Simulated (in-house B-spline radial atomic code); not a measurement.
**Lv³²⁺: binding energies from hole states**

Wanted: ΔSCF binding energies of Lv³²⁺.

Method: Dirac-Hartree-Fock, average of configuration, Fermi nucleus, basis-set limit. Code: in-house B-spline radial atomic code version 1.

## Step 1: The system

- element: livermorium (Z = 116)
- charge: +32
- electrons: 84
- configuration: [Xe] 4f14 5d10 5f4 6s2
- Hamiltonian: Dirac-Coulomb
- nucleus: Fermi, rms radius 6.123 fm

Outer shells as boxes (Hund's rule):

[Xe] 4f14 5d10 5f4 6s2
```
[Xe] core
4f [↑↓][↑↓][↑↓][↑↓][↑↓][↑↓][↑↓]
5d [↑↓][↑↓][↑↓][↑↓][↑↓]
5f [↑ ][↑ ][↑ ][↑ ][  ][  ][  ]
6s [↑↓]
```

The boxes draw the filling by Hund's rule, which heavy ions in jj coupling don't follow; these runs average over all states of the configuration.

The configuration is taken from the isoelectronic series, and need not be the lowest at this charge.

Settings, as recorded:

```ini
Z = 116
electrons = 84.0
configuration = [Xe] 4f14 5d10 5f4 6s2
hamiltonian = dirac
method = hf
spin_polarised = False
nucleus = fermi
rms_radius = 6.122588435307758
mass_number = 293
atomic_mass = 293.204583
speed_of_light = 137.035999084
```

This reference run was done before. Its total energy is -51767.000799 hartree, and its levels are (the highest eight at most):

```csv
orbital,occupation,energy (eV),<r> (bohr)
5s1/2,2,-1849.68,0.4158
5p1/2,2,-1722.86,0.4200
5p3/2,4,-1424.38,0.4934
5d3/2,4,-1231.36,0.5069
5d5/2,6,-1186.99,0.5263
5f5/2,1.71429,-961.78,0.5490
5f7/2,2.28571,-950.64,0.5577
6s1/2,2,-945.56,0.7314
```

## Step 2: The 1s hole

Settings: those of step 1 with these lines changed.

```diff
@@ -1,4 +1,4 @@
 Z = 116
-electrons = 84.0
-configuration = [Xe] 4f14 5d10 5f4 6s2
+electrons = 83.0
+configuration = 1s1 2s2 2p6 3s2 3p6 3d10 4s2 4p6 4d10 4f14 5s2 5p6 5d10 5f4 6s2
 hamiltonian = dirac
```

The program writes no log. Results of the run, from its result record (rounded, main fields):

```text
{
  "status": "converged",
  "iterations": 9,
  "energy [hartree]": {"total": -43941.9115683, "kinetic": 63562.2194609, "nuclear": -121370.987731, "coulomb": 14434.5861428, "exact_exchange": -567.729441525},
  "breit [hartree]": {"gaunt": 56.0211, "retardation": -7.130486, "frequency_dependence": -1.651362},
  "qed [hartree]": {"uehling": -26.35331, "wichmann_kroll": 1.68941},
  "recoil [hartree]": 0.04281561,
  "orbitals [hartree, bohr; first row names the columns]": [
    ["name", "occ", "eps", "<r>"],
    ["1s1/2", 1.0, -7928.8865, 0.0091387],
    ["2s1/2", 2.0, -1685.0561, 0.037158],
    ["2p1/2", 2.0, -1658.0937, 0.028277],
    ["2p3/2", 4.0, -1151.2966, 0.042428],
    ["3s1/2", 2.0, -487.64556, 0.099041],
    ["3p1/2", 2.0, -470.59594, 0.090768],
    ["3p3/2", 4.0, -346.22533, 0.11583],
    ["3d3/2", 4.0, -315.38219, 0.098505],
    ["3d5/2", 6.0, -295.17033, 0.10521],
    ["4s1/2", 2.0, -169.40395, 0.21198],
    ["4p1/2", 2.0, -160.26045, 0.20639],
    ["4p3/2", 4.0, -123.70511, 0.2502],
    ["4d3/2", 4.0, -108.35333, 0.24074],
    ["4d5/2", 6.0, -102.6049, 0.25212],
    ["4f5/2", 6.0, -82.48571, 0.23091],
    ["4f7/2", 8.0, -80.778731, 0.23616],
    ["5s1/2", 2.0, -70.629454, 0.41046],
    ["5p1/2", 2.0, -66.110905, 0.41317],
    ["5p3/2", 4.0, -54.625073, 0.48598],
    ["5d3/2", 4.0, -47.412578, 0.49822],
    ["5d5/2", 6.0, -45.687719, 0.51752],
    ["5f5/2", 1.7143, -37.228223, 0.53801],
    ["5f7/2", 2.2857, -36.790384, 0.54664],
    ["6s1/2", 2.0, -36.370638, 0.71951]
  ],
  "sum_r [bohr^k]": {"-1": 1047.147, "1": 22.06584, "2": 9.543724},
  "energy_minus_base [hartree]": 7825.08923
}
```

It took 1.3 s on 1 thread, shared host.

energy_minus_base is the energy less that of the reference run.

Radial density 4πr²n(r) and radial functions P(r) = rR(r):

```csv
r (bohr),4πr²n,1s1/2,5f7/2
0.00108,64.91,5.3693,0.0000
0.00163,90.18,6.3313,0.0000
0.00245,116.3,7.2068,0.0000
0.00368,136.3,7.8132,0.0000
0.00553,142.0,7.8844,0.0001
0.00832,135.6,7.1453,0.0004
0.0125,143.2,5.5195,0.0018
0.0188,192.5,3.3536,0.0075
0.0283,236.7,1.4241,0.0287
0.0426,208.7,0.3579,0.0982
0.0640,219.8,0.0415,0.2814
0.0962,233.1,-0.0018,0.6283
0.145,169.4,-0.0010,0.9528
0.218,186.2,0.0013,0.6450
0.327,88.75,0.0000,-0.5773
0.492,66.56,-0.0004,-1.5504
0.740,20.30,0.0002,-1.0602
1.11,1.039,0.0001,-0.2264
1.67,0.002613,0.0000,-0.0094
2.52,5.000e-08,0.0000,0.0000
```

Clear maxima of the radial density (full grid of the record): 0.0055, 0.028, 0.079, 0.18 bohr.

X-ray form factor of the spherical density:

```csv
sinθ/λ (1/Å),f (electrons)
0,83.000
0.1,82.302
0.2,80.276
0.3,77.109
0.4,73.077
0.6,63.685
0.8,54.376
1,46.483
1.4,35.533
1.8,28.462
2.5,19.757
4,11.724
6,7.255
```

## Step 3: The 2s hole

Settings: those of step 2 with these lines changed.

```diff
@@ -2,3 +2,3 @@
 electrons = 83.0
-configuration = 1s1 2s2 2p6 3s2 3p6 3d10 4s2 4p6 4d10 4f14 5s2 5p6 5d10 5f4 6s2
+configuration = 1s2 2s1 2p6 3s2 3p6 3d10 4s2 4p6 4d10 4f14 5s2 5p6 5d10 5f4 6s2
 hamiltonian = dirac
```

From the record:

```text
{
  "status": "converged",
  "iterations": 9,
  "energy [hartree]": {"total": -50113.3191777, "kinetic": 73831.9616004, "nuclear": -137982.960026, "coulomb": 14676.8144795, "exact_exchange": -639.135231171},
  "breit [hartree]": {"gaunt": 95.41634, "retardation": -9.449294, "frequency_dependence": -3.089598},
  "qed [hartree]": {"uehling": -37.83513, "wichmann_kroll": 2.446598},
  "recoil [hartree]": 0.04207991,
  "orbitals [hartree, bohr; first row names the columns]": [
    ["name", "occ", "eps", "<r>"],
    ["1s1/2", 2.0, -7858.4099, 0.0091514],
    ["2s1/2", 1.0, -1675.9725, 0.037454],
    ["2p1/2", 2.0, -1638.1474, 0.028573],
    ["2p3/2", 4.0, -1143.8252, 0.042643],
    ["3s1/2", 2.0, -485.10481, 0.099371],
    ["3p1/2", 2.0, -467.0894, 0.091318],
    ["3p3/2", 4.0, -344.9588, 0.11617],
    ["3d3/2", 4.0, -315.14695, 0.098658],
    ["3d5/2", 6.0, -295.09544, 0.10531],
    ["4s1/2", 2.0, -168.72674, 0.21261],
    ["4p1/2", 2.0, -159.32051, 0.20733],
    ["4p3/2", 4.0, -123.36826, 0.25076],
    ["4d3/2", 4.0, -108.29461, 0.24094],
    ["4d5/2", 6.0, -102.59522, 0.25223],
    ["4f5/2", 6.0, -82.593634, 0.23075],
    ["4f7/2", 8.0, -80.882956, 0.23599],
    ["5s1/2", 2.0, -70.422684, 0.4115],
    ["5p1/2", 2.0, -65.829023, 0.41473],
    ["5p3/2", 4.0, -54.522764, 0.48682],
    ["5d3/2", 4.0, -47.398032, 0.49848],
    ["5d5/2", 6.0, -45.686805, 0.51763],
    ["5f5/2", 1.7143, -37.259844, 0.5376],
    ["5f7/2", 2.2857, -36.820441, 0.54623],
    ["6s1/2", 2.0, -36.291448, 0.72102]
  ],
  "sum_r [bohr^k]": {"-1": 1190.707, "1": 22.06018, "2": 9.5586},
  "energy_minus_base [hartree]": 1653.68162
}
```

It took 1.2 s on 1 thread, shared host.

## Step 4: The 2p1/2 hole

In configurations, a minus sign after the shell means j = l − 1/2 and a plus sign j = l + 1/2; the count of electrons follows.

Settings: those of step 3 with these lines changed.

```diff
@@ -2,3 +2,3 @@
 electrons = 83.0
-configuration = 1s2 2s1 2p6 3s2 3p6 3d10 4s2 4p6 4d10 4f14 5s2 5p6 5d10 5f4 6s2
+configuration = 1s2 2s2 2p-1 2p+4 3s2 3p6 3d10 4s2 4p6 4d10 4f14 5s2 5p6 5d10 5f4 6s2
 hamiltonian = dirac
```

From the record:

```text
{
  "status": "converged",
  "iterations": 9,
  "energy [hartree]": {"total": -50152.1028863, "kinetic": 73790.5887526, "nuclear": -137931.032578, "coulomb": 14629.0174475, "exact_exchange": -640.676508798},
  "breit [hartree]": {"gaunt": 91.19524, "retardation": -9.317303, "frequency_dependence": -3.119709},
  "qed [hartree]": {"uehling": -39.87217, "wichmann_kroll": 2.545766},
  "recoil [hartree]": 0.04946026,
  "orbitals [hartree, bohr; first row names the columns]": [
    ["name", "occ", "eps", "<r>"],
    ["1s1/2", 2.0, -7869.7524, 0.0091415],
    ["2s1/2", 2.0, -1676.6044, 0.037324],
    ["2p1/2", 1.0, -1644.9042, 0.028663],
    ["2p3/2", 4.0, -1147.3164, 0.042564],
    ["3s1/2", 2.0, -486.05807, 0.099296],
    ["3p1/2", 2.0, -467.01918, 0.091217],
    ["3p3/2", 4.0, -345.45398, 0.11605],
    ["3d3/2", 4.0, -315.11099, 0.098647],
    ["3d5/2", 6.0, -295.24288, 0.10524],
    ["4s1/2", 2.0, -168.96888, 0.2124],
    ["4p1/2", 2.0, -159.31541, 0.20729],
    ["4p3/2", 4.0, -123.49875, 0.25055],
    ["4d3/2", 4.0, -108.28228, 0.24094],
    ["4d5/2", 6.0, -102.63417, 0.25213],
    ["4f5/2", 6.0, -82.56305, 0.23079],
    ["4f7/2", 8.0, -80.854767, 0.23603],
    ["5s1/2", 2.0, -70.495271, 0.41115],
    ["5p1/2", 2.0, -65.826846, 0.41471],
    ["5p3/2", 4.0, -54.562462, 0.4865],
    ["5d3/2", 4.0, -47.393454, 0.4985],
    ["5d5/2", 6.0, -45.697826, 0.51748],
    ["5f5/2", 1.7143, -37.250731, 0.53771],
    ["5f7/2", 2.2857, -36.81202, 0.54633],
    ["6s1/2", 2.0, -36.31878, 0.7205]
  ],
  "sum_r [bohr^k]": {"-1": 1190.341, "1": 22.06234, "2": 9.553995},
  "energy_minus_base [hartree]": 1614.89791
}
```

It took 1.3 s on 1 thread, shared host.

## Step 5: The 2p3/2 hole

Settings: those of step 4 with these lines changed.

```diff
@@ -2,3 +2,3 @@
 electrons = 83.0
-configuration = 1s2 2s2 2p-1 2p+4 3s2 3p6 3d10 4s2 4p6 4d10 4f14 5s2 5p6 5d10 5f4 6s2
+configuration = 1s2 2s2 2p-2 2p+3 3s2 3p6 3d10 4s2 4p6 4d10 4f14 5s2 5p6 5d10 5f4 6s2
 hamiltonian = dirac
```

From the record:

```text
{
  "status": "converged",
  "iterations": 9,
  "energy [hartree]": {"total": -50641.2197084, "kinetic": 76165.4811156, "nuclear": -140864.90982, "coulomb": 14709.2748613, "exact_exchange": -651.065865534},
  "breit [hartree]": {"gaunt": 96.43884, "retardation": -9.260204, "frequency_dependence": -2.323033},
  "qed [hartree]": {"uehling": -40.81635, "wichmann_kroll": 2.619313},
  "recoil [hartree]": 0.04531211,
  "orbitals [hartree, bohr; first row names the columns]": [
    ["name", "occ", "eps", "<r>"],
    ["1s1/2", 2.0, -7852.7868, 0.0091492],
    ["2s1/2", 2.0, -1671.9128, 0.037388],
    ["2p1/2", 2.0, -1636.9292, 0.02861],
    ["2p3/2", 3.0, -1144.2345, 0.042806],
    ["3s1/2", 2.0, -485.21086, 0.099434],
    ["3p1/2", 2.0, -466.69983, 0.091382],
    ["3p3/2", 4.0, -344.63613, 0.11615],
    ["3d3/2", 4.0, -315.09315, 0.098685],
    ["3d5/2", 6.0, -294.86697, 0.10539],
    ["4s1/2", 2.0, -168.74974, 0.21262],
    ["4p1/2", 2.0, -159.22203, 0.20743],
    ["4p3/2", 4.0, -123.2874, 0.25088],
    ["4d3/2", 4.0, -108.28747, 0.24097],
    ["4d5/2", 6.0, -102.54458, 0.25234],
    ["4f5/2", 6.0, -82.6137, 0.23073],
    ["4f7/2", 8.0, -80.900123, 0.23598],
    ["5s1/2", 2.0, -70.429743, 0.41148],
    ["5p1/2", 2.0, -65.800094, 0.4149],
    ["5p3/2", 4.0, -54.498031, 0.48702],
    ["5d3/2", 4.0, -47.396551, 0.49851],
    ["5d5/2", 6.0, -45.672363, 0.5178],
    ["5f5/2", 1.7143, -37.265266, 0.53753],
    ["5f7/2", 2.2857, -36.824941, 0.54618],
    ["6s1/2", 2.0, -36.294382, 0.72097]
  ],
  "sum_r [bohr^k]": {"-1": 1215.657, "1": 22.05926, "2": 9.561051},
  "energy_minus_base [hartree]": 1125.78109
}
```

It took 1.2 s on 1 thread, shared host.

[end of part 1 of 2]
